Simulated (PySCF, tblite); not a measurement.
**CH8F2GeSi2: geometry, infrared bands and NMR shifts**

Wanted: the infrared bands and NMR shifts of CH8F2GeSi2 (`FC[SiH2][Si@@H](F)[GeH3]`), by calculation.

Computed with tblite 0.8.0 and PySCF 2.14.0, with density-fitted response routines of our own, on a single molecule in the gas phase. Atoms are numbered from 0 throughout.

## (1) The molecule as given

14 atoms, charge 0, multiplicity 1; geometry from: force field or distance geometry start.

Bonds of the start (Å): F0–C1 1.38, C1–Si2 1.87, Si2–Si3 2.20, Si3–F4 1.70, Si3–Ge5 2.31, C1–H6 1.11, C1–H7 1.11, Si2–H8 1.47, Si2–H9 1.46, Si3–H10 1.46, Ge5–H11 1.55, Ge5–H12 1.53, Ge5–H13 1.55.

## (2) Optimising the geometry with GFN2-xTB

Job settings and geometry (Å):

```
{"job": {"kind": "relax", "xc": "GFN2-xTB", "basis": "xTB"}, "charge": 0, "multiplicity": 1}
F     -2.196000     1.312800    -1.461100
C     -2.267200     0.750000    -0.202100
Si    -1.108800    -0.713800    -0.122100
Si     0.726500    -0.345900     1.039000
F      1.116300    -1.791100     1.842600
Ge     2.434800     0.177400    -0.429600
H     -1.883600     1.521300     0.501200
H     -3.318800     0.475800     0.012900
H     -1.815900    -1.862400     0.462400
H     -0.719200    -1.016700    -1.500400
H      0.537800     0.683800     2.055700
H      2.111800     1.468300    -1.226900
H      2.611000    -1.054100    -1.326500
H      3.770700     0.394100     0.332800
```

Command:

```console
OMP_NUM_THREADS=1 python probes_run.py task.json out
```

The driver reads the jobs from task.json and runs them one after another.

Output:

```text
step      E/eV     max force
  0    -573.92890    2.250
  1    -574.09416    0.888
  2    -574.17846    0.753
  3    -574.22345    0.881
  4    -574.30052    0.593
  5    -574.31680    0.481
  6    -574.34924    0.433
  7    -574.36646    0.474
  8    -574.38613    0.334
  9    -574.39373    0.252
 10    -574.39836    0.234
 11    -574.40273    0.249
 12    -574.40729    0.252
 13    -574.41079    0.166
 14    -574.41303    0.100
 15    -574.41445    0.091
 16    -574.41546    0.107
 17    -574.41623    0.089
 18    -574.41694    0.073
 19    -574.41779    0.083
 20    -574.41898    0.093
 21    -574.42039    0.104
 22    -574.42171    0.091
 23    -574.42285    0.082
 24    -574.42401    0.097
 25    -574.42539    0.102
 26    -574.42697    0.097
 27    -574.42858    0.117
 28    -574.43019    0.113
 29    -574.43225    0.132
 30    -574.43567    0.164
 31    -574.44060    0.170
 32    -574.44454    0.132
 33    -574.44736    0.133
 34    -574.45037    0.123
 35    -574.45301    0.134
 36    -574.45599    0.176
 37    -574.45953    0.152
 38    -574.46281    0.198
 39    -574.46592    0.121
 40    -574.46873    0.155
 41    -574.47130    0.101
 42    -574.47276    0.068
 43    -574.47352    0.091
 44    -574.47414    0.073
 45    -574.47502    0.089
 46    -574.47607    0.077
 47    -574.47716    0.104
 48    -574.47814    0.125
 49    -574.47946    0.117
 50    -574.48095    0.109
 51    -574.48236    0.082
 52    -574.48345    0.062
 53    -574.48429    0.064
 54    -574.48523    0.081
 55    -574.48669    0.117
 56    -574.48882    0.133
 57    -574.49100    0.147
 58    -574.47987    0.548
 59    -574.49382    0.104
 60    -574.49480    0.100
 61    -574.49751    0.095
 62    -574.49862    0.094
 63    -574.50115    0.080
 64    -574.50234    0.086
 65    -574.50363    0.100
 66    -574.50551    0.109
 67    -574.50878    0.150
 68    -574.51274    0.169
 69    -574.51751    0.142
 70    -574.51567    0.463
 71    -574.52145    0.086
 72    -574.52254    0.083
 73    -574.52237    0.404
 74    -574.52568    0.087
 75    -574.52700    0.083
 76    -574.52850    0.350
 77    -574.53289    0.072
 78    -574.53445    0.063
 79    -574.53549    0.171
 80    -574.53691    0.061
 81    -574.53750    0.059
 82    -574.54029    0.068
 83    -574.54126    0.060
 84    -574.54212    0.042
 85    -574.54242    0.033
 86    -574.54264    0.033
 87    -574.54290    0.045
 88    -574.54332    0.058
 89    -574.54384    0.059
 90    -574.54437    0.060
 91    -574.54472    0.046
 92    -574.54490    0.032
 93    -574.54502    0.031
 94    -574.54516    0.039
 95    -574.54541    0.041
 96    -574.54569    0.046
 97    -574.54615    0.056
 98    -574.54660    0.054
 99    -574.54696    0.040
100    -574.54726    0.043
101    -574.54767    0.047
102    -574.54837    0.060
103    -574.54938    0.073
104    -574.55053    0.080
105    -574.55166    0.090
106    -574.55281    0.111
107    -574.55424    0.110
108    -574.55588    0.116
109    -574.55732    0.158
110    -574.55839    0.104
111    -574.56016    0.079
112    -574.56216    0.111
113    -574.56577    0.140
114    -574.56836    0.131
115    -574.56981    0.092
116    -574.57046    0.062
117    -574.57117    0.065
118    -574.57218    0.090
119    -574.57412    0.115
120    -574.57631    0.119
121    -574.57856    0.106
122    -574.58008    0.079
123    -574.58104    0.064
124    -574.58184    0.061
125    -574.58295    0.071
126    -574.58452    0.109
127    -574.58628    0.122
128    -574.57397    0.591
129    -574.58825    0.104
130    -574.58943    0.088
131    -574.59092    0.338
132    -574.59456    0.072
133    -574.59592    0.060
134    -574.59741    0.168
135    -574.59825    0.062
136    -574.59885    0.048
137    -574.60010    0.058
138    -574.60127    0.096
139    -574.60266    0.135
140    -574.60446    0.144
141    -574.60667    0.160
142    -574.60772    0.228
143    -574.61079    0.133
144    -574.61321    0.139
145    -574.61755    0.136
146    -574.61953    0.168
147    -574.62349    0.134
148    -574.62520    0.091
149    -574.62815    0.125
150    -574.62985    0.133
151    -574.63351    0.120
152    -574.63566    0.113
153    -574.63698    0.089
154    -574.63823    0.118
155    -574.63968    0.137
156    -574.64094    0.093
157    -574.64238    0.096
158    -574.64367    0.078
159    -574.64476    0.089
160    -574.64583    0.100
161    -574.64676    0.070
162    -574.64747    0.073
163    -574.64792    0.066
164    -574.64829    0.053
165    -574.64870    0.059
166    -574.64917    0.044
167    -574.64955    0.040
168    -574.64982    0.046
169    -574.65010    0.050
170    -574.65048    0.061
171    -574.65092    0.058
172    -574.65132    0.060
173    -574.65163    0.061
174    -574.65197    0.047
175    -574.65227    0.037
176    -574.65254    0.029
177    -574.65263    0.030
178    -574.65277    0.034
179    -574.65287    0.029
180    -574.65297    0.026
181    -574.65303    0.020
182    -574.65308    0.022
183    -574.65313    0.022
184    -574.65319    0.020
185    -574.65328    0.018
186    -574.65333    0.016
187    -574.65338    0.020
188    -574.65344    0.021
189    -574.65355    0.023
190    -574.65376    0.034
191    -574.65412    0.044
192    -574.65454    0.044
193    -574.65479    0.064
194    -574.65502    0.030
195    -574.65512    0.025
196    -574.65527    0.022
197    -574.65538    0.025
198    -574.65555    0.035
199    -574.65572    0.031
200    -574.65594    0.039
201    -574.65616    0.039
202    -574.65641    0.044
203    -574.65662    0.035
204    -574.65680    0.033
205    -574.65688    0.019
206    -574.65695    0.018
207    -574.65701    0.015
208    -574.65706    0.013
209    -574.65710    0.017
210    -574.65714    0.015
211    -574.65717    0.009
```

Along the way: (not every step is listed)

```
step  energy from step 0 (eV)  largest force (eV/Å)
   0                   0.0000                2.2502
   1                  -0.1653                0.8883
   2                  -0.2496                0.7535
   3                  -0.2945                0.8812
   4                  -0.3716                0.5934
   5                  -0.3879                0.4805
   6                  -0.4203                0.4329
   7                  -0.4376                0.4738
   8                  -0.4572                0.3338
  27                  -0.4997                0.1173
  46                  -0.5472                0.0770
  65                  -0.5747                0.0996
  84                  -0.6132                0.0422
 103                  -0.6205                0.0732
 122                  -0.6512                0.0790
 141                  -0.6778                0.1602
 160                  -0.7169                0.0998
 179                  -0.7240                0.0292
 198                  -0.7266                0.0349
 206                  -0.7281                0.0183
 207                  -0.7281                0.0153
 208                  -0.7282                0.0134
 209                  -0.7282                0.0173
 210                  -0.7282                0.0150
 211                  -0.7283                0.0091
```

Distances of close pairs at the start and the end, largest changes first:

```csv
bond,before (Å),after (Å),change (Å)
Si2–Si3,2.203,2.321,+0.118
Si3–F4,1.699,1.624,-0.075
C1–Si2,1.868,1.928,+0.059
Ge5–H11,1.551,1.493,-0.059
Ge5–H13,1.553,1.506,-0.047
Ge5–H12,1.534,1.495,-0.039
Si3–Ge5,2.313,2.337,+0.025
C1–H6,1.112,1.091,-0.021
```

The next job starts from the end point, and lists it.

## (3) Harmonic vibrations with GFN2-xTB

Job settings and geometry (Å):

```
{"job": {"kind": "ir", "xc": "GFN2-xTB", "basis": "xTB"}, "charge": 0, "multiplicity": 1}
F     -0.625666     1.153259    -1.162544
C     -1.805666     0.604574    -0.658966
Si    -1.385751    -0.983797     0.349686
Si     0.751898    -0.546790     1.141544
F      1.421426    -1.990323     1.464698
Ge     2.116087     0.561575    -0.399129
H     -2.261652     1.387354    -0.050319
H     -2.446565     0.421580    -1.521623
H     -2.490263    -1.117355     1.307933
H     -1.514728    -2.107368    -0.589550
H      0.780853     0.074559     2.469058
H      1.938618     2.043578    -0.403044
H      1.931451     0.129731    -1.818541
H      3.589280     0.368949    -0.151370
```

Output:

```text
mode    cm-1     km/mol
  1      27.6      1.73
  2      64.6      2.02
  3     103.5      1.29
  4     133.3      8.67
  5     143.6     14.01
  6     157.8      9.37
  7     191.0      1.29
  8     293.6      9.86
  9     333.7     11.24
 10     368.2     19.91
 11     417.4     47.11
 12     424.2     33.44
 13     470.8      1.65
 14     552.1      8.49
 15     581.6    565.87
 16     642.0    137.59
 17     664.3     87.83
 18     702.4     91.35
 19     745.2     80.31
 20     768.8    196.42
 21     795.5    407.36
 22     817.8    250.20
 23     880.0    148.34
 24     897.6    114.93
 25     986.7     47.48
 26    1194.3     14.36
 27    1264.5      4.27
 28    1448.5      2.01
 29    1935.8    275.89
 30    2028.9    410.31
 31    2070.9    403.79
 32    2195.5     25.47
 33    2211.6    559.00
 34    2219.7    316.30
 35    2970.2     24.75
 36    2983.7     18.29
```

Which atoms move in the most intense modes:

```csv
cm⁻¹,km/mol,atoms
582,565.9,"H10 65 %, H8 13 %, Si3 10 %"
796,407.4,"H8 42 %, H9 41 %"
818,250.2,"H11 28 %, H12 27 %, H13 20 %"
1936,275.9,"H13 76 %, H12 13 %"
2029,410.3,"H12 57 %, H13 22 %, H11 20 %"
2071,403.8,"H11 69 %, H12 29 %"
2212,559.0,"H10 48 %, H9 48 %"
2220,316.3,H8 90 %
```

## (4) Nuclear shieldings: PBE0/pcSseg-1

Same as in step 3 but for these lines:

```diff
@@ -1,2 +1,2 @@
-{"job": {"kind": "ir", "xc": "GFN2-xTB", "basis": "xTB"}, "charge": 0, "multiplicity": 1}
+{"job": {"kind": "nmr", "xc": "PBE0", "basis": "pcSseg-1"}, "charge": 0, "multiplicity": 1}
 F     -0.625666     1.153259    -1.162544
```

Method: GIAO PBE0/pcSseg-1 NMR shielding, non-relativistic, gas phase.

Output:

```text
coarse grid: 55800 points
cycle   1  E = -2897.5087674498  dE = -3.835e-01  |g| = 1.052e+00  |ddm| = 3.391e+00
cycle   2  E = -2897.3967386591  dE =  1.120e-01  |g| = 1.326e+00  |ddm| = 1.609e+00
cycle   3  E = -2897.6089329522  dE = -2.122e-01  |g| = 1.931e-01  |ddm| = 1.156e+00
cycle   4  E = -2897.6139316685  dE = -4.999e-03  |g| = 5.624e-02  |ddm| = 1.756e-01
cycle   5  E = -2897.6142462237  dE = -3.146e-04  |g| = 7.427e-03  |ddm| = 4.194e-02
cycle   6  E = -2897.6142546599  dE = -8.436e-06  |g| = 2.263e-03  |ddm| = 8.602e-03
final grid: 114288 points
cycle   7  E = -2897.6142977977  dE =  5.752e-07  |g| = 3.108e-03  |ddm| = 4.204e-03
cycle   8  E = -2897.6142961440  dE =  1.654e-06  |g| = 4.578e-03  |ddm| = 5.122e-03
cycle   9  E = -2897.6142993497  dE = -3.206e-06  |g| = 1.929e-04  |ddm| = 2.962e-03
cycle  10  E = -2897.6142993600  dE = -1.034e-08  |g| = 2.751e-05  |ddm| = 2.955e-04
cycle  11  E = -2897.6142993601  dE = -9.140e-11  |g| = 4.017e-06  |ddm| = 2.167e-05
converged SCF energy = -2897.6142993601

GIAO shielding tensors (ppm)
atom      isotropic    diamagn.    paramagn.     s11        s22        s33       span
  0 F      449.830     478.240     -28.410    389.276    464.051    496.163    106.888
  1 C      109.463     246.913    -137.450     53.422     83.404    191.565    138.143
  2 Si     425.701     880.138    -454.437    403.920    410.886    462.296     58.377
  3 Si     315.276     876.197    -560.921    204.157    293.212    448.458    244.301
  4 F      437.805     464.923     -27.118    368.395    456.669    488.350    119.955
  5 Ge    1680.814    2758.737   -1077.924   1633.139   1690.582   1718.720     85.581
  6 H       26.949      29.397      -2.448     21.899     26.357     32.591     10.692
  7 H       26.468      28.584      -2.116     21.854     25.903     31.648      9.794
  8 H       27.722      28.711      -0.989     24.697     25.008     33.461      8.765
  9 H       27.281      29.261      -1.980     24.485     25.071     32.288      7.803
 10 H       25.211      27.956      -2.744     22.439     24.362     28.833      6.393
 11 H       28.710      30.448      -1.739     21.866     24.112     40.152     18.286
 12 H       28.390      30.693      -2.304     21.506     24.373     39.291     17.785
 13 H       28.363      29.133      -0.770     21.743     22.403     40.943     19.199
```

Run time: 63 s. Hardware: 1 thread of Arm Neoverse N1, shared host; peak memory 0.79 GiB.

Shifts follow as δ = σ(reference) − σ, with reference shieldings (ppm) from runs at the same level and on the same kind of geometry: ¹H TMS 31.72, ¹³C TMS 186.9, ²⁹Si TMS 349.2, ¹⁹F CFCl3 170.9, ⁷³Ge GeMe4 1331. The references are single molecules in the gas phase, so shifts against H2O, NH3, PH3, H3PO4 or CFCl3 are not on the usual liquid scales and can be off by tens of ppm. Atoms listed in one row are averaged.

| atoms | environment | σ (ppm) | δ (ppm) |
| --- | --- | --- | --- |
| C1 | sp3 CH2 bonded to F and Si | 109.5 | 77.5 |
| H10 | hydrogen on a silicon bonded to F, Ge, Si | 25.21 | 6.51 |
| H7 | hydrogen on an sp3 CH2 bonded to F and Si | 26.47 | 5.25 |
| H6 | hydrogen on an sp3 CH2 bonded to F and Si | 26.95 | 4.77 |
| H9 | hydrogen on a silicon bonded to C, Si | 27.28 | 4.44 |
| H8 | hydrogen on a silicon bonded to C, Si | 27.72 | 4.00 |
| H11, H12, H13 | hydrogen on a germanium bonded to Si | 28.49 | 3.23 |
| F4 | fluorine bonded to Si | 437.8 | -266.9 |
| F0 | fluorine on an sp3 carbon | 449.8 | -278.9 |
| Si3 | silicon bonded to F, Ge, Si, H | 315.3 | 33.9 |
| Si2 | silicon bonded to C, Si, 2 H | 425.7 | -76.5 |
| Ge5 | germanium bonded to Si, 3 H | 1681 | -350 |

Charges from the same density, by scheme (e):

```csv
atoms,Mulliken,IAO,Hirshfeld,ESP fit
F0,-0.35,-0.33,-0.10,-0.22
C1,-0.14,-0.23,-0.06,-0.12
Si2,0.24,0.42,0.25,0.24
Si3,0.75,0.70,0.28,0.44
F4,-0.43,-0.54,-0.22,-0.30
Ge5,-0.21,0.18,0.18,0.07
```

Mayer bond orders: F0–C1 0.82, C1–Si2 0.88, Si2–Si3 0.89, Si3–F4 0.90, Si3–Ge5 0.86.

Orbitals, density, ELF and potential are computed afterwards from the orbital file.

Frontier orbitals at PBE0/pcSseg-1, with the share of their density that lies nearest to each atom:

```
orbital  energy (eV)                       lies on
   HOMO        -8.14  Si3 24 %; Si2 18 %; Ge5 15 %
   LUMO        -1.19   Si3 27 %; Si2 13 %; F4 12 %
```

ELF in a plane through or near 5 of the atoms.

Ten even steps from ' ' (0.00) to '@' (1.00):
```
                                                        
                                                        
                                                        
                  ..--==--                              
                ..==**##++::        ::====..            
                  --**##++::  ..::--##@@@@##..          
                  ..----....++%%++##@@@@@@@@**          
        ..--::....::--++##..@@@@::..%%@@@@@@**          
      ..%%@@%%==--**%%..++..@@%%::==--@@@@##--          
      **@@@@@@##::::**@@**++##++::::==--..              
      ##@@@@@@--==**--++--    ..##@@%%--                
      ::%%%%##::--**::::  --**====##::++::              
        ::::::--::::--..  ##%%####::**%%##::            
              --****++  ..******##--##@@%%--            
              ..::--::    --**##++  ..++--              
                            ::--..                      
                                                        
                                                        
                                                        
                                                        
```
The map spans 12.4 Å across and 10.3 Å up, centred on the molecule. Atoms in the plane (x, y in Å): F0 (0.5, -1.7), C1 (1.7, -1.0), Si3 (-0.7, 1.3), Ge5 (-2.2, -0.5), H8 (2.6, 1.5).

log10 of the density (e/Å³) in the same plane.

Values, 10 rows by 14 columns:
```
-4.0 -4.0 -4.0 -4.0 -4.0 -4.0 -4.0 -4.0 -4.0 -4.0 -4.0 -4.0 -4.0 -4.0
-4.0 -4.0 -4.0 -4.0 -3.6 -2.4 -2.4 -3.3 -3.7 -3.6 -3.8 -4.0 -4.0 -4.0
-4.0 -4.0 -4.0 -3.7 -1.9 -0.5 -0.5 -1.7 -2.1 -1.9 -2.1 -2.8 -4.0 -4.0
-4.0 -4.0 -3.1 -2.6 -1.7 -0.5 -0.2 -0.6 -0.8 -0.4 -0.6 -2.0 -3.5 -4.0
-4.0 -3.1 -1.7 -1.2 -1.0 -0.4  0.7 -0.2  0.2 -0.2 -0.8 -2.0 -3.5 -4.0
-4.0 -2.7 -1.0 -0.1  0.8  0.7 -0.8 -1.1 -0.3 -0.2 -1.4 -2.6 -4.0 -4.0
-4.0 -3.1 -1.9 -1.1 -0.3 -0.3 -1.0  0.7  0.3  0.3 -0.8 -2.4 -4.0 -4.0
-4.0 -4.0 -3.0 -2.2 -1.6 -1.6 -1.6 -0.3 -0.7 -1.3 -1.7 -2.9 -4.0 -4.0
-4.0 -4.0 -4.0 -3.4 -3.0 -3.0 -3.4 -2.7 -2.8 -3.0 -3.4 -4.0 -4.0 -4.0
-4.0 -4.0 -4.0 -4.0 -4.0 -4.0 -4.0 -4.0 -4.0 -4.0 -4.0 -4.0 -4.0 -4.0
```
The map spans 12.4 Å across and 10.3 Å up, centred on the molecule. Atoms in the plane (x, y in Å): F0 (0.5, -1.7), C1 (1.7, -1.0), Si3 (-0.7, 1.3), Ge5 (-2.2, -0.5), H8 (2.6, 1.5).

On the surface of density 0.002 e/bohr³ the electrostatic potential runs from -1.08 V near F4 to 1.54 V near H10.

## (5) What came out

| quantity | value |
| --- | --- |
| strongest single infrared mode (GFN2-xTB) | 582 cm⁻¹, 566 km/mol |
| zero-point energy (GFN2-xTB) | 49.6 kcal/mol |
| ¹³C shifts against TMS (PBE0/pcSseg-1) | 77.5 ppm |
| ¹H shifts against TMS (PBE0/pcSseg-1, means over atoms taken as alike) | 6.51, 5.25, 4.77, 4.44, 4.00, 3.23 ppm |
| ¹⁹F shifts against CFCl3 (PBE0/pcSseg-1) | -266.9, -278.9 ppm |
| ²⁹Si shifts against TMS (PBE0/pcSseg-1) | 33.9, -76.5 ppm |
| ⁷³Ge shifts against GeMe4 (PBE0/pcSseg-1) | -350 ppm |
| surface potential, least and greatest | -1.08 V and 1.54 V |

What this shows: Relaxing lowered the energy by 0.728 eV in 211 steps; the close pair that moved most is Si2–Si3, from 2.203 to 2.321 Å. All 36 modes are real, so the xTB geometry is a minimum. The strongest single mode, at 582 cm⁻¹, moves mainly H10. GFN2-xTB is a fitted tight-binding method: band positions and strengths are rough. Its intensities can rank the bands wrongly. At PBE0/pcSseg-1: The largest span, 244 ppm, is at Si3, where the paramagnetic term is -561 ppm. By nearest atom (PBE0/pcSseg-1), the HOMO sits on Si3 24 %; Si2 18 % and the LUMO on Si3 27 %; Si2 13 %. Spin-orbit coupling is left out, which matters for shieldings and couplings at and beside the heavy atoms.
